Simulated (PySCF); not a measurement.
# C₆H₈S: runs on many settings

Which settings matter for C₆H₈S (`C#CCCC(C)=S`), and how do bad ones show?

Computed with PySCF 2.14.0, with density-fitted response routines of our own, on a single molecule in the gas phase. Atoms count from 0, in the outputs and in this text.

## (1) The starting structure

15 atoms, charge 0, multiplicity 1; geometry from: GFN2-xTB.

Bonds of the start (Å): C0–C1 1.20, C1–C2 1.45, C2–C3 1.55, C3–C4 1.49, C4–C5 1.48, C4–S6 1.63, C0–H7 1.05, C2–H8 1.09, C2–H9 1.09, C3–H10 1.09, C3–H11 1.09, C5–H12 1.09, C5–H13 1.09, C5–H14 1.09.

## (2) Indirect couplings: X3LYP/pcSseg-1

Job settings and geometry (Å):

```
{"job": {"kind": "j", "xc": "X3LYP", "basis": "pcSseg-1", "scf": {"diis": false, "max_cycle": 73}}, "charge": 0, "multiplicity": 1}
C      1.646678     1.887269     0.670981
C      1.542958     0.770609     0.252142
C      1.392098    -0.568997    -0.271079
C     -0.021486    -0.815487    -0.844389
C     -1.034276    -0.837185     0.254958
C     -1.733981     0.436420     0.558707
S     -1.300001    -2.192500     1.112751
H      1.757100     2.860053     1.047549
H      2.126627    -0.719868    -1.066640
H      1.587596    -1.292802     0.525037
H     -0.011538    -1.784690    -1.346248
H     -0.255256    -0.032323    -1.568606
H     -2.406764     0.320266     1.404134
H     -2.301324     0.769692    -0.311532
H     -0.992844     1.207531     0.779230
```

Method: X3LYP/pcSseg-1 indirect spin-spin coupling, non-relativistic, gas phase.

Launch:

```sh
$ OMP_NUM_THREADS=1 python probes_run.py task.json out
```

One launch serves the whole session: the jobs run in the order shown.

The log of the run:

```text
final grid: 121976 points
cycle   1  E = -631.3090597319  dE =  8.317e-01  |g| = 4.671e-01  |ddm| = 3.717e+00
cycle   2  E = -631.2736648409  dE =  3.539e-02  |g| = 6.084e-01  |ddm| = 1.247e+00
cycle   3  E = -631.1069856304  dE =  1.667e-01  |g| = 9.826e-01  |ddm| = 1.595e+00
cycle   4  E = -630.1743396323  dE =  9.326e-01  |g| = 2.135e+00  |ddm| = 3.523e+00
cycle   5  E = -628.0524418727  dE =  2.122e+00  |g| = 3.336e+00  |ddm| = 6.393e+00
cycle   6  E = -612.0497184276  dE =  1.600e+01  |g| = 7.616e+00  |ddm| = 1.178e+01
cycle   7  E = -553.9005514802  dE =  5.815e+01  |g| = 1.191e+01  |ddm| = 1.757e+02
cycle   8  E = -545.5115829457  dE =  8.389e+00  |g| = 1.612e+01  |ddm| = 1.753e+02
cycle   9  E = -469.4757607328  dE =  7.604e+01  |g| = 1.867e+01  |ddm| = 2.677e+01
cycle  10  E = -440.7935029105  dE =  2.868e+01  |g| = 1.929e+01  |ddm| = 3.027e+01
[... 53 cycles left out ...]
cycle  64  E = -260.5801501336  dE = -1.278e+02  |g| = 3.286e+01  |ddm| = 3.651e+01
cycle  65  E = -132.7472516202  dE =  1.278e+02  |g| = 2.394e+01  |ddm| = 3.651e+01
cycle  66  E = -260.5801501336  dE = -1.278e+02  |g| = 3.286e+01  |ddm| = 3.651e+01
cycle  67  E = -132.7472516202  dE =  1.278e+02  |g| = 2.394e+01  |ddm| = 3.651e+01
cycle  68  E = -260.5801501336  dE = -1.278e+02  |g| = 3.286e+01  |ddm| = 3.651e+01
cycle  69  E = -132.7472516202  dE =  1.278e+02  |g| = 2.394e+01  |ddm| = 3.651e+01
cycle  70  E = -260.5801501336  dE = -1.278e+02  |g| = 3.286e+01  |ddm| = 3.651e+01
cycle  71  E = -132.7472516202  dE =  1.278e+02  |g| = 2.394e+01  |ddm| = 3.651e+01
cycle  72  E = -260.5801501336  dE = -1.278e+02  |g| = 3.286e+01  |ddm| = 3.651e+01
cycle  73  E = -132.7472516202  dE =  1.278e+02  |g| = 2.394e+01  |ddm| = 3.651e+01
SCF not converged, last energy = -132.7472516202
```

It took 95 s on 1 thread of Arm Neoverse N1, shared host; peak memory 0.68 GiB.

**What went wrong.** The SCF swings between two densities 127.83 Eh apart: plain iteration without DIIS overshoots. Cure: turn DIIS on. Numbers printed on the way are no properties of the molecule.

## (3) J couplings: PBE0/6-311G**

Same as in step 2 but for these lines:

```diff
@@ -1,2 +1,2 @@
-{"job": {"kind": "j", "xc": "X3LYP", "basis": "pcSseg-1", "scf": {"diis": false, "max_cycle": 73}}, "charge": 0, "multiplicity": 1}
+{"job": {"kind": "j", "xc": "PBE0", "basis": "6-311G**", "scf": {"guess": "random", "aux": "sto-3g", "max_cycle": 51}}, "charge": 0, "multiplicity": 1}
 C      1.646678     1.887269     0.670981
```

With the program's defaults for keys left out, this is: PBE0/6-311G** indirect spin-spin coupling, non-relativistic, gas phase.

The log of the run:

```text
start from random orthonormal orbitals
final grid: 121976 points
cycle   1  E = -453.9849599400  dE = -3.875e+02  |g| = 3.732e+01  |ddm| = 3.255e+03
cycle   2  E = -349.0254770890  dE =  1.050e+02  |g| = 1.974e+01  |ddm| = 5.220e+01
cycle   3  E = -500.4171892602  dE = -1.514e+02  |g| = 2.247e+01  |ddm| = 4.791e+01
cycle   4  E = -564.2329780280  dE = -6.382e+01  |g| = 1.443e+01  |ddm| = 1.967e+01
cycle   5  E = -609.9323577145  dE = -4.570e+01  |g| = 8.875e+00  |ddm| = 1.922e+01
cycle   6  E = -613.6769709137  dE = -3.745e+00  |g| = 6.714e+00  |ddm| = 1.814e+01
cycle   7  E = -603.1266008041  dE =  1.055e+01  |g| = 8.491e+00  |ddm| = 1.948e+01
cycle   8  E = -633.5264799917  dE = -3.040e+01  |g| = 2.664e+00  |ddm| = 1.631e+01
cycle   9  E = -635.1983160503  dE = -1.672e+00  |g| = 1.390e+00  |ddm| = 4.199e+00
cycle  10  E = -635.5193033484  dE = -3.210e-01  |g| = 1.107e+00  |ddm| = 3.523e+00
cycle  11  E = -635.8476347073  dE = -3.283e-01  |g| = 3.219e-01  |ddm| = 1.453e+00
cycle  12  E = -635.8689819907  dE = -2.135e-02  |g| = 1.523e-01  |ddm| = 4.473e-01
cycle  13  E = -635.8736897107  dE = -4.708e-03  |g| = 7.416e-02  |ddm| = 1.417e-01
cycle  14  E = -635.8750906496  dE = -1.401e-03  |g| = 1.051e-02  |ddm| = 6.051e-02
cycle  15  E = -635.8751218949  dE = -3.125e-05  |g| = 3.162e-03  |ddm| = 1.823e-02
cycle  16  E = -635.8751244826  dE = -2.588e-06  |g| = 1.023e-03  |ddm| = 3.830e-03
cycle  17  E = -635.8751248657  dE = -3.831e-07  |g| = 2.630e-04  |ddm| = 1.380e-03
cycle  18  E = -635.8751249170  dE = -5.128e-08  |g| = 1.394e-04  |ddm| = 6.744e-04
cycle  19  E = -635.8751249306  dE = -1.361e-08  |g| = 6.684e-05  |ddm| = 3.131e-04
cycle  20  E = -635.8751249362  dE = -5.579e-09  |g| = 2.283e-05  |ddm| = 3.059e-04
cycle  21  E = -635.8751249364  dE = -2.487e-10  |g| = 6.916e-06  |ddm| = 4.700e-05
converged SCF energy = -635.8751249364

Indirect spin-spin couplings (Hz)
  i      j    bonds     total        FC       PSO       DSO        SD
  0 C    1 C    1    169.440   163.503     5.812     0.125         -
  0 C    2 C    2     10.961    10.925     0.169    -0.133         -
  0 C    3 C    3      1.238     1.296    -0.008    -0.050         -
  0 C    5 C    5      0.291     0.309    -0.027     0.010         -
  0 C    7 H    1    245.322   245.824    -0.882     0.380         -
  0 C    8 H    3      3.646     3.461     0.620    -0.434         -
  0 C    9 H    3      3.525     3.326     0.615    -0.417         -
  0 C   10 H    4      1.407     1.409     0.384    -0.385         -
  0 C   11 H    4     -0.178    -0.115     0.031    -0.094         -
  1 C    2 C    1     56.082    56.832    -0.984     0.234         -
  1 C    3 C    2     -0.139    -0.139    -0.049     0.049         -
  1 C    4 C    3      0.137     0.094    -0.026     0.068         -
  1 C    7 H    2     46.230    43.101     4.313    -1.185         -
  1 C    8 H    2     -4.605    -4.505    -0.017    -0.083         -
  1 C    9 H    2     -4.554    -4.472    -0.030    -0.051         -
  1 C   10 H    3     10.251    10.292     0.317    -0.358         -
  1 C   11 H    3      1.787     1.696    -0.087     0.178         -
  1 C   14 H    5      0.192     0.139    -0.450     0.503         -
  2 C    3 C    1     28.180    28.301    -0.353     0.232         -
  2 C    4 C    2     -1.073    -1.032    -0.113     0.073         -
  2 C    5 C    3      0.388     0.385     0.014    -0.010         -
  2 C    6 S    3      0.384     0.338     0.049    -0.002         -
  2 C    7 H    3      3.626     3.677     0.430    -0.480         -
  2 C    8 H    1    136.579   135.553     0.209     0.816         -
  2 C    9 H    1    141.617   140.631     0.111     0.876         -
  2 C   10 H    2     -2.345    -2.333     0.016    -0.028         -
  2 C   11 H    2     -0.968    -0.969     0.055    -0.054         -
  2 C   13 H    4     -2.039    -2.014     0.167    -0.191         -
  2 C   14 H    4     -2.119    -2.136    -0.107     0.124         -
  3 C    4 C    1     29.011    29.879    -1.155     0.286         -
  3 C    5 C    2      4.380     4.430    -0.067     0.017         -
  3 C    6 S    2     -0.073     0.591    -0.659    -0.005         -
  3 C    7 H    4     -1.399    -1.328     0.186    -0.257         -
  3 C    8 H    2     -1.205    -1.192     0.044    -0.056         -
  3 C    9 H    2      0.228     0.200     0.054    -0.026         -
  3 C   10 H    1    139.947   138.910     0.136     0.901         -
  3 C   11 H    1    133.734   132.637     0.180     0.918         -
  3 C   12 H    3      5.995     6.064     0.329    -0.399         -
  3 C   13 H    3      0.732     0.722    -0.038     0.048         -
  3 C   14 H    3      0.499     0.482    -0.084     0.101         -
  4 C    5 C    1     33.722    34.503    -1.033     0.251         -
  4 C    6 S    1    -28.084   -16.488   -11.636     0.041         -
  4 C    8 H    3      7.061     7.074     0.300    -0.312         -
  4 C    9 H    3      1.672     1.537    -0.130     0.265         -
  4 C   10 H    2     -2.624    -2.466    -0.228     0.071         -
  4 C   11 H    2      0.507     0.688    -0.229     0.049         -
  4 C   12 H    2     -0.536    -0.322    -0.199    -0.015         -
  4 C   13 H    2     -1.407    -1.398    -0.024     0.014         -
  4 C   14 H    2     -1.474    -1.479    -0.068     0.074         -
  5 C    6 S    2      0.227     0.829    -0.592    -0.010         -
  5 C    7 H    6     -0.170    -0.155     0.056    -0.070         -
  5 C    8 H    4      0.278     0.320     0.262    -0.304         -
  5 C   10 H    3      3.916     3.972     0.323    -0.379         -
  5 C   11 H    3      1.414     1.364    -0.117     0.167         -
  5 C   12 H    1    146.701   145.866     0.178     0.657         -
  5 C   13 H    1    130.710   129.721     0.298     0.691         -
  5 C   14 H    1    134.847   133.934     0.195     0.718         -
  6 S   10 H    3      0.508     0.877    -0.377     0.008         -
  6 S   11 H    3      1.234     1.707    -0.349    -0.125         -
  6 S   12 H    3      0.705     1.081    -0.386     0.009         -
  6 S   13 H    3      0.961     1.226    -0.164    -0.101         -
  6 S   14 H    3      1.090     1.345    -0.159    -0.096         -
  7 H    8 H    4     -3.486    -3.234     1.335    -1.586         -
  7 H    9 H    4     -3.279    -3.053     1.308    -1.534         -
  7 H   10 H    5     -0.327    -0.100     1.110    -1.336         -
  8 H    9 H    2    -10.942   -10.811     2.026    -2.156         -
  8 H   10 H    3      4.291     4.192     0.024     0.075         -
  8 H   11 H    3      1.290     1.318     0.407    -0.435         -
  8 H   13 H    5     -1.030    -0.880     0.906    -1.056         -
  8 H   14 H    5     -1.018    -0.865     0.824    -0.977         -
  9 H   10 H    3      1.476     1.396     0.348    -0.267         -
  9 H   11 H    3     14.957    15.349     2.216    -2.608         -
  9 H   12 H    5     -0.167     0.002     0.664    -0.833         -
  9 H   14 H    5      0.168     0.192     0.211    -0.235         -
 10 H   11 H    2     -6.372    -6.309     2.027    -2.090         -
 10 H   12 H    4      1.897     2.220     1.411    -1.734         -
 10 H   13 H    4     -1.656    -1.538     0.816    -0.934         -
 10 H   14 H    4     -2.271    -2.024     1.411    -1.659         -
 11 H   13 H    4     -0.206    -0.528    -1.165     1.488         -
 11 H   14 H    4     -0.686    -0.861    -0.498     0.673         -
 12 H   13 H    2     -6.142    -5.959     2.346    -2.530         -
 12 H   14 H    2     -6.240    -6.071     2.244    -2.413         -
 13 H   14 H    2    -15.543   -15.408     2.043    -2.179         -
```

Run time: 39 s. Hardware: 1 thread of Arm Neoverse N1, shared host; peak memory 0.53 GiB.

A normal end doesn't make this result sound: the fitting basis sto-3g is not made for Coulomb and exchange fitting here.

(Part 1 of 2 ends here.)
